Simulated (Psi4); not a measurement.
# WCl4O (SMILES O=[W](Cl)(Cl)(Cl)Cl) at B2PLYP/def2-SVP (core potential, density fitting for correlation)

What is the energy change on altering one bond length of WCl4O at B2PLYP/def2-SVP (core potential, density fitting for correlation)? 

The results are computed with Psi4 1.11.

2 further runs of the same task are left out: 2 set aside as unsound or not needed.

### 1 Starting point

WCl4O: 6 atoms, total charge 0, spin state singlet. SMILES: `O=[W](Cl)(Cl)(Cl)Cl`. Geometry: relaxed at PBE0-D4/def2-TZVP.

Bond lengths: O1–W2 1.668 Å, W2–Cl3 2.287 Å, W2–Cl4 2.287 Å, W2–Cl5 2.287 Å, W2–Cl6 2.287 Å. Angles: O1–W2–Cl3 104.0°, O1–W2–Cl4 103.9°, O1–W2–Cl5 103.9°, O1–W2–Cl6 103.9°, Cl3–W2–Cl4 152.1°, Cl3–W2–Cl5 86.7°, Cl3–W2–Cl6 86.7°, Cl4–W2–Cl5 86.7°, Cl4–W2–Cl6 86.7°, Cl5–W2–Cl6 152.1°.

### 2 A single-point energy at B2PLYP/def2-SVP (core potential, density fitting for correlation)

cl4ow.dat reads:

```
memory 2.2 GB

molecule {
  0 1
  O     -0.010050    -1.747150     0.186510
  W     -0.000510    -0.089070     0.009510
  Cl     1.915280     0.567920     1.072290
  Cl    -1.910010     0.350500    -1.170330
  Cl     1.129180     0.249450    -1.950250
  Cl    -1.123900     0.668360     1.852270
  symmetry c1
}

set globals {
  reference            rks
  puream               true
  e_convergence        1e-09
  d_convergence        1e-08
  scf_type             pk
  dft_radial_points    99
  dft_spherical_points 590
  num_frozen_docc      21
}

energy("b2plyp/def2-SVP")
print_variables()
```

Started as:

```bash
$ psi4 -i cl4ow.dat -o cl4ow.out -n 1
```

cl4ow.out:

```text
[...]
    !!!  WARNING: ECP capability is in beta. Please check occupations closely.  !!!
[...]
  Running in c1 symmetry.
[...]
  Nuclear repulsion =  611.276188558366357
[...]
  Multiplicity = 1
[...]
  Nalpha       = 45
  Nbeta        = 45
[...]
    Number of basis functions: 118
[...]
   @RKS iter   1: -1980.88608121157449   -1.93375e-01   9.68322e-03 DIIS/ADIIS
[...]
   @RKS iter  14: -1981.52701121200926   -3.11502e-11   9.94220e-09 DIIS
[...]
    Orbital Energies [Eh]
    ---------------------
    Doubly Occupied:
       1A   -102.911222     2A   -102.911206     3A   -102.911195
       4A   -102.911187     5A    -19.838119     6A     -9.945701
       7A     -9.945694     8A     -9.945687     9A     -9.945685
      10A     -7.589688    11A     -7.589666    12A     -7.589659
      13A     -7.589654    14A     -7.586047    15A     -7.586036
      16A     -7.586035    17A     -7.586031    18A     -7.586029
      19A     -7.586027    20A     -7.586025    21A     -7.586023
      22A     -3.368694    23A     -1.961237    24A     -1.937531
      25A     -1.937530    26A     -1.121040    27A     -0.979277
      28A     -0.954334    29A     -0.948157    30A     -0.948148
      31A     -0.557861    32A     -0.549599    33A     -0.549597
      34A     -0.528932    35A     -0.524580    36A     -0.504546
[...]
  @RKS Final Energy: -1981.52701121200926
   => Energetics <=
    Nuclear Repulsion Energy =            611.2761885583663570
    One-Electron Energy =               -3974.7941395641923918
    Two-Electron Energy =                1443.6182288106995202
    DFT Exchange-Correlation Energy =     -61.6272890168826564
    Empirical Dispersion Energy =           0.0000000000000000
    VV10 Nonlocal Energy =                  0.0000000000000000
    Total Energy =                      -1981.5270112120092563
[...]
 Multipole Moments:
 ------------------------------------------------------------------------------------
     Multipole            Electronic (a.u.)      Nuclear  (a.u.)        Total (a.u.)
 ------------------------------------------------------------------------------------
 L = 1.  Multiply by 2.5417464519 to convert [e a0] to [Debye]
 Dipole X            :         -0.1146572            0.1162616            0.0016043
 Dipole Y            :        -19.9969195           20.2699371            0.2730176
 Dipole Z            :          2.1348152           -2.1639558           -0.0291406
 Magnitude           :                                                    0.2745730
[...]
```

Run time: 20 s. Hardware: 1 thread of AMD EPYC 7R43 (Zen 3), shared host; peak memory 0.67 GiB.

### 3 The distorted shape, same level

run_ase.py reads:

```python
import numpy as np
from ase.calculators.psi4 import Psi4
from ase import Atoms

mol = Atoms(['O', 'W', 'Cl', 'Cl', 'Cl', 'Cl'], positions=[
    [-0.011481, -1.995905, 0.213065],
    [-0.000510, -0.089070, 0.009510],
    [1.915280, 0.567920, 1.072290],
    [-1.910010, 0.350500, -1.170330],
    [1.129180, 0.249450, -1.950250],
    [-1.123900, 0.668360, 1.852270],
])
calc = Psi4(atoms=mol, method='b2plyp', basis='def2-SVP', memory='2200MB', num_threads=1, charge=0, multiplicity=1, label='calc')
calc.psi4.set_options({'puream': True, 'e_convergence': 1e-09, 'd_convergence': 1e-08, 'scf_type': 'pk', 'dft_radial_points': 99, 'dft_spherical_points': 590, 'num_frozen_docc': 21})
mol.calc = calc

print(f'energy: {mol.get_potential_energy():.6f} eV')
```

Started as:

```bash
$ python run_ase.py
```

calc.dat:

```text
[...]
    !!!  WARNING: ECP capability is in beta. Please check occupations closely.  !!!
[...]
  Running in c1 symmetry.
[...]
  Nuclear repulsion =  601.623361978275398
[...]
  Multiplicity = 1
[...]
  Nalpha       = 45
  Nbeta        = 45
[...]
    Number of basis functions: 118
[...]
   @RKS iter   1: -1980.65245333734151    2.79246e-02   1.04071e-02 DIIS/ADIIS
[...]
   @RKS iter  16: -1981.47171675018990   -6.82121e-13   9.30960e-09 DIIS
[...]
    Orbital Energies [Eh]
    ---------------------
    Doubly Occupied:
       1A   -102.922463     2A   -102.922446     3A   -102.922436
       4A   -102.922428     5A    -19.811846     6A     -9.956578
       7A     -9.956570     8A     -9.956562     9A     -9.956561
      10A     -7.600539    11A     -7.600518    12A     -7.600509
      13A     -7.600504    14A     -7.597036    15A     -7.597033
      16A     -7.597027    17A     -7.597024    18A     -7.596797
      19A     -7.596787    20A     -7.596779    21A     -7.596775
      22A     -3.377349    23A     -1.947158    24A     -1.947157
      25A     -1.941244    26A     -1.061887    27A     -0.987746
      28A     -0.963036    29A     -0.956712    30A     -0.956702
      31A     -0.539526    32A     -0.537310    33A     -0.512410
      34A     -0.502761    35A     -0.502753    36A     -0.493170
[...]
  @RKS Final Energy: -1981.47171675018990
   => Energetics <=
    Nuclear Repulsion Energy =            601.6233619782753976
    One-Electron Energy =               -3955.3293082088894153
    Two-Electron Energy =                1433.7916210400749151
    DFT Exchange-Correlation Energy =     -61.5573915596506609
    Empirical Dispersion Energy =           0.0000000000000000
    VV10 Nonlocal Energy =                  0.0000000000000000
    Total Energy =                      -1981.4717167501898984
[...]
 Multipole Moments:
 ------------------------------------------------------------------------------------
     Multipole            Electronic (a.u.)      Nuclear  (a.u.)        Total (a.u.)
 ------------------------------------------------------------------------------------
 L = 1.  Multiply by 2.5417464519 to convert [e a0] to [Debye]
 Dipole X            :         -0.1013263            0.1060834            0.0047571
 Dipole Y            :        -17.6793250           18.5006427            0.8213176
 Dipole Z            :          1.8874072           -1.9750808           -0.0876736
 Magnitude           :                                                    0.8259976
[...]
```

The script printed:

```text
energy: -53929.797184 eV
```

Wall time 21 s (1 thread of AMD EPYC 7R43 (Zen 3), shared host); peak memory 0.7 GiB.

### 4 Outcome

Level: B2PLYP/def2-SVP (core potential, density fitting for correlation), 21 core orbitals frozen.

```
                                                         quantity           value
                                        first shape: total energy  -1981.91204 Eh
                   first shape: HOMO energy (SCF part's orbitals)       -10.09 eV
                   first shape: LUMO energy (SCF part's orbitals)        -3.94 eV
                 first shape: HOMO–LUMO gap (SCF part's orbitals)         6.16 eV
                                    distorted shape: total energy  -1981.88351 Eh
               distorted shape: HOMO energy (SCF part's orbitals)       -10.33 eV
               distorted shape: LUMO energy (SCF part's orbitals)        -4.15 eV
             distorted shape: HOMO–LUMO gap (SCF part's orbitals)         6.18 eV
energy change with the O1–W2 bond stretched from 1.668 to 1.918 Å        0.776 eV
```

With the O1–W2 bond stretched from 1.668 to 1.918 Å the energy rises by 0.78 eV (74.9 kJ/mol). The first shape isn't relaxed at this level, so the change isn't measured from a minimum.
